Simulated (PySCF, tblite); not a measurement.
# C₃H₇Cl₂FOSi, a complex of two parts: infrared bands, interaction energy, NMR shifts, core binding energies and electronic excitations, part 2 of 4

tblite 0.8.0 and PySCF 2.14.0. Atoms count from 0, parts from 1. The steps go on from the part before.

## Step 5: Shielding tensors: PBE0/pcSseg-1

What the job is given:

```
{"job": {"kind": "nmr", "xc": "PBE0", "basis": "pcSseg-1"}, "charge": 0, "multiplicity": 1, "parts": [{"atoms": "0-9", "charge": 0, "multiplicity": 1}, {"atoms": "10-14", "charge": 0, "multiplicity": 1}]}
F     -0.165968    -0.285742     1.585339
C     -0.113657     0.436452     0.442608
Cl    -0.466907     2.111316     0.816138
C      1.142453     0.153580    -0.385479
O      0.322482    -0.371191    -1.442925
C     -0.899243    -0.205774    -0.704553
H      1.716297     1.025415    -0.709136
H      1.793223    -0.618146     0.038449
H     -1.359406    -1.165746    -0.451617
H     -1.604066     0.443834    -1.229565
Si     0.939315    -2.123267    -2.946075
Cl     1.564091    -3.125423    -1.302246
H     -0.494606    -1.970257    -3.024632
H      1.758457    -0.976702    -3.258646
H      1.237435    -3.062612    -4.030177
```

Method: GIAO PBE0/pcSseg-1 NMR shielding, non-relativistic, gas phase.

Log:

```text
coarse grid: 14648 points
cycle   1  E = -1502.4884326143  dE =  1.021e+00  |g| = 7.373e-01  |ddm| = 3.408e+00
cycle   2  E = -1502.3618107885  dE =  1.266e-01  |g| = 1.143e+00  |ddm| = 1.233e+00
cycle   3  E = -1502.5884578686  dE = -2.266e-01  |g| = 7.468e-02  |ddm| = 7.576e-01
cycle   4  E = -1502.5893349266  dE = -8.771e-04  |g| = 3.817e-02  |ddm| = 9.729e-02
cycle   5  E = -1502.5896191399  dE = -2.842e-04  |g| = 9.639e-03  |ddm| = 3.921e-02
cycle   6  E = -1502.5896345641  dE = -1.542e-05  |g| = 3.732e-03  |ddm| = 9.364e-03
cycle   7  E = -1502.5896370306  dE = -2.467e-06  |g| = 5.147e-04  |ddm| = 3.057e-03
final grid: 129464 points
cycle   8  E = -1502.6525357561  dE = -3.860e-05  |g| = 1.132e-02  |ddm| = 2.521e-02
cycle   9  E = -1502.6525074530  dE =  2.830e-05  |g| = 1.698e-02  |ddm| = 1.576e-02
cycle  10  E = -1502.6525575484  dE = -5.010e-05  |g| = 1.383e-03  |ddm| = 1.008e-02
cycle  11  E = -1502.6525578708  dE = -3.224e-07  |g| = 3.819e-04  |ddm| = 1.453e-03
cycle  12  E = -1502.6525579004  dE = -2.954e-08  |g| = 9.343e-05  |ddm| = 3.570e-04
cycle  13  E = -1502.6525579016  dE = -1.254e-09  |g| = 3.187e-05  |ddm| = 8.005e-05
cycle  14  E = -1502.6525579018  dE = -1.628e-10  |g| = 6.832e-06  |ddm| = 2.303e-05
converged SCF energy = -1502.6525579018

GIAO shielding tensors (ppm)
atom      isotropic    diamagn.    paramagn.     s11        s22        s33       span
  0 F      290.130     474.051    -183.921    238.145    291.745    340.502    102.357
  1 C       76.132     240.517    -164.384     47.997     64.326    116.074     68.078
  2 Cl     678.633    1146.630    -467.997    412.016    609.812   1014.072    602.056
  3 C       98.129     249.236    -151.106     77.217     82.855    134.316     57.099
  4 O      320.473     400.272     -79.800    257.184    351.711    352.523     95.338
  5 C       98.889     249.053    -150.163     75.273     86.903    134.492     59.219
  6 H       26.775      30.332      -3.558     23.582     26.995     29.747      6.165
  7 H       26.150      30.464      -4.314     22.268     27.119     29.062      6.794
  8 H       26.407      30.586      -4.179     23.149     26.557     29.515      6.366
  9 H       26.796      30.198      -3.403     23.415     26.817     30.156      6.741
 10 Si     407.636     874.934    -467.298    345.942    397.507    479.458    133.516
 11 Cl    1060.777    1148.646     -87.869   1036.009   1058.673   1087.649     51.639
 12 H       27.397      28.357      -0.959     22.944     27.529     31.720      8.776
 13 H       27.196      28.190      -0.993     22.648     27.041     31.899      9.251
 14 H       26.923      25.358       1.566     22.466     25.070     33.233     10.767

== part 1 alone, relaxed ==
coarse grid: 9536 points
cycle   1  E = -751.2773107028  dE =  9.437e-01  |g| = 7.543e-01  |ddm| = 2.783e+00
cycle   2  E = -751.1266852377  dE =  1.506e-01  |g| = 1.203e+00  |ddm| = 1.286e+00
cycle   3  E = -751.3796024653  dE = -2.529e-01  |g| = 5.352e-02  |ddm| = 8.356e-01
cycle   4  E = -751.3800432010  dE = -4.407e-04  |g| = 2.914e-02  |ddm| = 5.602e-02
cycle   5  E = -751.3801951675  dE = -1.520e-04  |g| = 8.258e-03  |ddm| = 2.208e-02
cycle   6  E = -751.3802072317  dE = -1.206e-05  |g| = 2.547e-03  |ddm| = 7.292e-03
cycle   7  E = -751.3802084213  dE = -1.190e-06  |g| = 4.749e-04  |ddm| = 2.237e-03
final grid: 89672 points
cycle   8  E = -751.4334710371  dE = -2.736e-05  |g| = 1.103e-02  |ddm| = 2.223e-02
cycle   9  E = -751.4334439557  dE =  2.708e-05  |g| = 1.663e-02  |ddm| = 1.552e-02
cycle  10  E = -751.4334927488  dE = -4.879e-05  |g| = 1.154e-03  |ddm| = 9.689e-03
cycle  11  E = -751.4334929830  dE = -2.342e-07  |g| = 2.757e-04  |ddm| = 1.134e-03
cycle  12  E = -751.4334929982  dE = -1.520e-08  |g| = 6.857e-05  |ddm| = 2.521e-04
cycle  13  E = -751.4334929989  dE = -7.110e-10  |g| = 2.663e-05  |ddm| = 6.911e-05
converged SCF energy = -751.4334929989

GIAO shielding tensors (ppm)
atom      isotropic    diamagn.    paramagn.     s11        s22        s33       span
  0 F      289.470     472.447    -182.977    236.754    295.298    336.358     99.604
  1 C       72.697     240.781    -168.083     49.194     59.869    109.030     59.836
  2 Cl     678.888    1145.938    -467.050    414.191    607.142   1015.331    601.139
  3 C       96.330     246.382    -150.052     74.609     81.887    132.494     57.885
  4 O      346.222     394.015     -47.793    284.337    365.719    388.610    104.273
  5 C       96.340     246.381    -150.041     74.604     81.955    132.461     57.857
  6 H       26.658      28.524      -1.866     23.945     26.589     29.441      5.496
  7 H       26.339      28.428      -2.089     23.705     26.025     29.286      5.581
  8 H       26.335      28.425      -2.090     23.694     26.021     29.290      5.596
  9 H       26.656      28.518      -1.862     23.940     26.585     29.443      5.502

== part 2 alone, relaxed ==
coarse grid: 5112 points
cycle   1  E = -751.1985207181  dE =  6.229e-03  |g| = 1.979e-01  |ddm| = 1.897e+00
cycle   2  E = -751.1993523707  dE = -8.317e-04  |g| = 1.993e-01  |ddm| = 4.666e-01
cycle   3  E = -751.2090665345  dE = -9.714e-03  |g| = 1.119e-02  |ddm| = 2.295e-01
cycle   4  E = -751.2090878609  dE = -2.133e-05  |g| = 2.037e-03  |ddm| = 1.215e-02
cycle   5  E = -751.2090885740  dE = -7.131e-07  |g| = 6.186e-04  |ddm| = 2.859e-03
final grid: 39792 points
cycle   6  E = -751.2186244689  dE = -8.667e-06  |g| = 2.636e-03  |ddm| = 6.518e-03
cycle   7  E = -751.2186245861  dE = -1.171e-07  |g| = 1.725e-03  |ddm| = 3.298e-03
cycle   8  E = -751.2186250712  dE = -4.851e-07  |g| = 3.081e-04  |ddm| = 2.002e-03
cycle   9  E = -751.2186250963  dE = -2.511e-08  |g| = 2.873e-05  |ddm| = 3.604e-04
cycle  10  E = -751.2186250964  dE = -1.521e-10  |g| = 6.301e-06  |ddm| = 3.478e-05
converged SCF energy = -751.2186250964

GIAO shielding tensors (ppm)
atom      isotropic    diamagn.    paramagn.     s11        s22        s33       span
  0 Si     393.307     877.967    -484.660    358.625    358.652    462.644    104.019
  1 Cl    1066.283    1148.239     -81.956   1014.158   1092.305   1092.385     78.227
  2 H       26.900      28.518      -1.618     23.153     24.956     32.590      9.438
  3 H       26.899      28.516      -1.618     23.152     24.955     32.588      9.436
  4 H       26.898      28.517      -1.618     23.151     24.955     32.588      9.437
```

Wall time 69 s (1 thread of Arm Neoverse N1, shared host); peak memory 0.86 GiB.

No reference compound was run at this level, so shieldings alone are listed.

```tsv
atoms	environment	σ (ppm)
C1	carbon bonded to 2 C, Cl, F	76.1
C3	carbon bonded to C, O, 2 H	98.1
C5	carbon bonded to C, O, 2 H	98.9
H7	hydrogen on a carbon bonded to C, O	26.15
H8	hydrogen on a carbon bonded to C, O	26.41
H6	hydrogen on a carbon bonded to C, O	26.77
H9	hydrogen on a carbon bonded to C, O	26.80
H14	hydrogen on a silicon bonded to Cl	26.92
H13	hydrogen on a silicon bonded to Cl	27.20
H12	hydrogen on a silicon bonded to Cl	27.40
F0	fluorine bonded to C	290.1
Cl2	chlorine bonded to C	679
Cl11	chlorine bonded to Si	1061
O4	oxygen bonded to 2 C	320.5
Si10	silicon bonded to Cl, 3 H	407.6
```

The run also stored atomic charges by several schemes (e):

```tsv
atoms	Mulliken	IAO	Hirshfeld	ESP fit
F0	-0.27	-0.28	-0.09	-0.15
C1	-0.03	0.29	0.13	0.09
Cl2	-0.07	-0.06	-0.04	-0.08
C3	0.20	-0.07	0.00	0.07
O4	-0.58	-0.39	-0.09	-0.28
C5	0.21	-0.07	0.00	0.07
Si10	0.60	0.69	0.28	0.33
Cl11	-0.35	-0.33	-0.12	-0.20
```

Mayer bond orders: F0–C1 0.94, C1–Cl2 1.03, C1–C3 0.95, C3–O4 0.87, O4–C5 0.87, C5–C1 0.94, Si10–Cl11 0.92.

Ring of atoms C1, C3, O4, C5: NICS(0) -2.3, NICS(1) 0.3, NICS(1)zz 2.4 ppm (means of both faces).

What binding changes (parts relaxed alone, same level, their own basis):

```tsv
atom	σ alone (ppm)	σ in the cluster	shift on binding (ppm)
O4	346.22	320.47	+25.75
Si10	393.31	407.64	-14.33
Cl11	1066.28	1060.78	+5.51
C1	72.70	76.13	-3.43
C5	96.34	98.89	-2.55
H12	26.90	27.40	-0.50
H13	26.90	27.20	-0.30
H7	26.34	26.15	+0.19
H9	26.66	26.80	-0.14
```

## Step 6: Core holes by ΔSCF: SCAN, X2C

Same as in step 5 but for these lines:

```diff
@@ -1,2 +1,2 @@
-{"job": {"kind": "nmr", "xc": "PBE0", "basis": "pcSseg-1"}, "charge": 0, "multiplicity": 1, "parts": [{"atoms": "0-9", "charge": 0, "multiplicity": 1}, {"atoms": "10-14", "charge": 0, "multiplicity": 1}]}
+{"job": {"kind": "xps", "holes": 3}, "charge": 0, "multiplicity": 1, "parts": [{"atoms": "0-9", "charge": 0, "multiplicity": 1}, {"atoms": "10-14", "charge": 0, "multiplicity": 1}]}
 F     -0.165968    -0.285742     1.585339
```

Method: delta-SCF UKS SCAN, pcX-2 on the ionised atom, pcseg-1 elsewhere, spin-free X2C.

Log:

```text
ground state, core basis on atom 4 (O), 190 functions
  cycle   1  E = -1506.53525623  |g| = 7.65e-01
  cycle   2  E = -1506.28273766  |g| = 1.41e+00
  cycle   3  E = -1506.63474943  |g| = 1.52e-01
  cycle   4  E = -1506.63875176  |g| = 6.59e-02
  cycle   5  E = -1506.63962265  |g| = 2.40e-02
  cycle   6  E = -1506.63971689  |g| = 6.83e-03
  cycle   7  E = -1506.63972709  |g| = 2.10e-03
  cycle   8  E = -1506.63972787  |g| = 7.62e-04
  cycle   9  E = -1506.63972887  |g| = 1.81e-04
  E(ground) = -1506.68522243 Eh
hole in O 1s of atom 4
  cycle   1  E = -1485.98697271  |g| = 2.23e+00
  cycle   2  E = -1483.30105371  |g| = 2.91e+00
  cycle   3  E = -1486.40544722  |g| = 8.69e-01
  cycle   4  E = -1486.74410230  |g| = 4.32e-01
  cycle   5  E = -1486.80642858  |g| = 1.99e-01
  cycle   6  E = -1486.82006723  |g| = 6.57e-02
  cycle   7  E = -1486.82165247  |g| = 1.04e-02
  cycle   8  E = -1486.82168372  |g| = 6.21e-03
  cycle   9  E = -1486.82170101  |g| = 1.87e-03
  cycle  10  E = -1486.82170276  |g| = 5.12e-04
  cycle  11  E = -1486.82170347  |g| = 1.82e-04
  E(ion) = -1486.86595727 Eh   <S^2> = 0.7637   hole on atom = 1.000   binding energy = 539.310 eV
ground state, core basis on atom 10 (Si), 201 functions
  cycle   1  E = -1506.70626640  |g| = 2.94e-01
  cycle   2  E = -1506.70459771  |g| = 1.21e-01
  cycle   3  E = -1506.70222551  |g| = 1.63e-01
  cycle   4  E = -1506.70708785  |g| = 1.61e-02
  cycle   5  E = -1506.70713144  |g| = 2.76e-03
  cycle   6  E = -1506.70713675  |g| = 3.74e-04
  E(ground) = -1506.71382017 Eh
hole in Si 2p of atom 10
  cycle   1  E = -1502.42278021  |g| = 1.23e+00
  cycle   2  E = -1500.53454990  |g| = 1.64e+00
  cycle   3  E = -1502.41939131  |g| = 6.91e-01
  cycle   4  E = -1502.72280164  |g| = 2.00e-01
  cycle   5  E = -1502.73242068  |g| = 1.96e-01
  cycle   6  E = -1502.74635219  |g| = 3.08e-02
  cycle   7  E = -1502.74670859  |g| = 1.77e-02
  cycle   8  E = -1502.74681297  |g| = 5.83e-03
  cycle   9  E = -1502.74682074  |g| = 1.90e-03
  cycle  10  E = -1502.74682336  |g| = 4.74e-04
  E(ion) = -1502.76232070 Eh   <S^2> = 0.7518   hole on atom = 1.003   binding energy = 107.526 eV
  2p3/2 = 107.262 eV   2p1/2 = 107.889 eV
ground state, core basis on atom 11 (Cl), 201 functions
  cycle   1  E = -1506.79641506  |g| = 4.85e-01
  cycle   2  E = -1506.79650441  |g| = 5.10e-02
  cycle   3  E = -1506.79639660  |g| = 4.58e-02
  cycle   4  E = -1506.79687228  |g| = 1.25e-02
  cycle   5  E = -1506.79689988  |g| = 4.97e-03
  cycle   6  E = -1506.79690355  |g| = 5.46e-04
  cycle   7  E = -1506.79690354  |g| = 1.42e-04
  E(ground) = -1506.82741291 Eh
hole in Cl 2p of atom 11
  cycle   1  E = -1498.74060823  |g| = 1.70e+00
  cycle   2  E = -1498.83018604  |g| = 1.19e+00
  cycle   3  E = -1499.18663858  |g| = 1.66e-01
  cycle   4  E = -1499.19599556  |g| = 1.12e-01
  cycle   5  E = -1499.19988365  |g| = 5.82e-02
  cycle   6  E = -1499.20115083  |g| = 9.02e-03
  cycle   7  E = -1499.20118081  |g| = 5.14e-03
  cycle   8  E = -1499.20118955  |g| = 1.27e-03
  cycle   9  E = -1499.20119263  |g| = 2.93e-04
  E(ion) = -1499.23993322 Eh   <S^2> = 0.7516   hole on atom = 1.001   binding energy = 206.466 eV
  2p3/2 = 205.881 eV   2p1/2 = 207.534 eV

== part 1 alone, relaxed ==
ground state, core basis on atom 4 (O), 139 functions
  cycle   1  E = -753.18604033  |g| = 7.90e-01
  cycle   2  E = -752.86096526  |g| = 1.54e+00
  cycle   3  E = -753.28995574  |g| = 1.36e-01
  cycle   4  E = -753.29276418  |g| = 7.24e-02
  cycle   5  E = -753.29365529  |g| = 2.35e-02
  cycle   6  E = -753.29375462  |g| = 6.51e-03
  cycle   7  E = -753.29375880  |g| = 2.30e-03
  cycle   8  E = -753.29376112  |g| = 7.58e-04
  cycle   9  E = -753.29376145  |g| = 1.36e-04
  E(ground) = -753.30141711 Eh
hole in O 1s of atom 4
  cycle   1  E = -732.67194272  |g| = 2.22e+00
  cycle   2  E = -731.83670909  |g| = 2.40e+00
  cycle   3  E = -733.39597151  |g| = 5.11e-01
  cycle   4  E = -733.47065571  |g| = 2.19e-01
  cycle   5  E = -733.48992509  |g| = 1.01e-01
  cycle   6  E = -733.49355118  |g| = 2.47e-02
  cycle   7  E = -733.49379085  |g| = 8.39e-03
  cycle   8  E = -733.49381720  |g| = 2.85e-03
  cycle   9  E = -733.49382061  |g| = 1.24e-03
  cycle  10  E = -733.49382020  |g| = 5.78e-04
  cycle  11  E = -733.49382171  |g| = 1.09e-04
  E(ion) = -733.50111287 Eh   <S^2> = 0.7639   hole on atom = 1.000   binding energy = 538.794 eV

== part 2 alone, relaxed ==
ground state, core basis on atom 0 (Si), 93 functions
  cycle   1  E = -753.45401917  |g| = 2.06e-01
  cycle   2  E = -753.45270283  |g| = 2.09e-01
  cycle   3  E = -753.46506533  |g| = 3.09e-02
  cycle   4  E = -753.46537687  |g| = 7.93e-03
  cycle   5  E = -753.46539770  |g| = 1.89e-03
  cycle   6  E = -753.46539851  |g| = 3.98e-04
  E(ground) = -753.45839368 Eh
hole in Si 2p of atom 0
  cycle   1  E = -749.16550466  |g| = 1.23e+00
  cycle   2  E = -749.03990939  |g| = 1.10e+00
  cycle   3  E = -749.41602896  |g| = 3.11e-01
  cycle   4  E = -749.47632841  |g| = 7.69e-02
  cycle   5  E = -749.47997733  |g| = 1.43e-02
  cycle   6  E = -749.48010804  |g| = 5.01e-03
  cycle   7  E = -749.48012339  |g| = 1.21e-03
  cycle   8  E = -749.48012345  |g| = 1.17e-04
  E(ion) = -749.48158051 Eh   <S^2> = 0.7519   hole on atom = 1.002   binding energy = 108.215 eV
  2p3/2 = 107.956 eV   2p1/2 = 108.582 eV
ground state, core basis on atom 1 (Cl), 93 functions
  cycle   1  E = -753.55509792  |g| = 4.85e-01
  cycle   2  E = -753.55521107  |g| = 4.97e-02
  cycle   3  E = -753.55516603  |g| = 4.21e-02
  cycle   4  E = -753.55558997  |g| = 7.61e-03
  cycle   5  E = -753.55560463  |g| = 1.83e-03
  cycle   6  E = -753.55560447  |g| = 1.95e-04
  E(ground) = -753.57323313 Eh
hole in Cl 2p of atom 1
  cycle   1  E = -745.48662048  |g| = 1.70e+00
  cycle   2  E = -745.60896522  |g| = 1.16e+00
  cycle   3  E = -745.92899625  |g| = 1.34e-01
  cycle   4  E = -745.93788004  |g| = 4.71e-02
  cycle   5  E = -745.93910722  |g| = 1.18e-02
  cycle   6  E = -745.93915550  |g| = 5.47e-03
  cycle   7  E = -745.93916741  |g| = 4.24e-04
  E(ion) = -745.96535867 Eh   <S^2> = 0.7516   hole on atom = 1.001   binding energy = 207.021 eV
  2p3/2 = 206.434 eV   2p1/2 = 208.088 eV
```

Run time: 93 s. Hardware: 1 thread of Arm Neoverse N1, shared host; peak memory 0.6 GiB.

Binding energies by hole, beside the orbital energy of the ground state; the difference holds orbital relaxation and, for a density functional, its self-interaction error:

```tsv
hole	stands for	environment	ΔSCF (eV; 2p as the shell's mean)	−ε (eV)	⟨S²⟩
O1s on O4	O4	oxygen bonded to 2 C	539.31	518.0	0.764
Si2p on Si10	Si10	silicon bonded to Cl, 3 H	107.47	96.6	0.752
Cl2p on Cl11	Cl11	chlorine bonded to Si	206.43	193.2	0.752
```

With the spin-orbit splitting: Si10 2p3/2 107.26, 2p1/2 107.89 eV; Cl11 2p3/2 205.88, 2p1/2 207.53 eV. The table gives each 2p level as the mean over the whole 2p shell (two parts 2p3/2, one part 2p1/2), which differs a little from the single hole in the log.

Against the parts alone, each relaxed by itself:

```tsv
hole	alone (eV)	in the cluster	change (eV)
O1s on O4	538.79	539.31	+0.52
Si2p on Si10	108.16	107.47	-0.69
Cl2p on Cl11	206.99	206.43	-0.55
```

(Continued in part 3 of 4.)
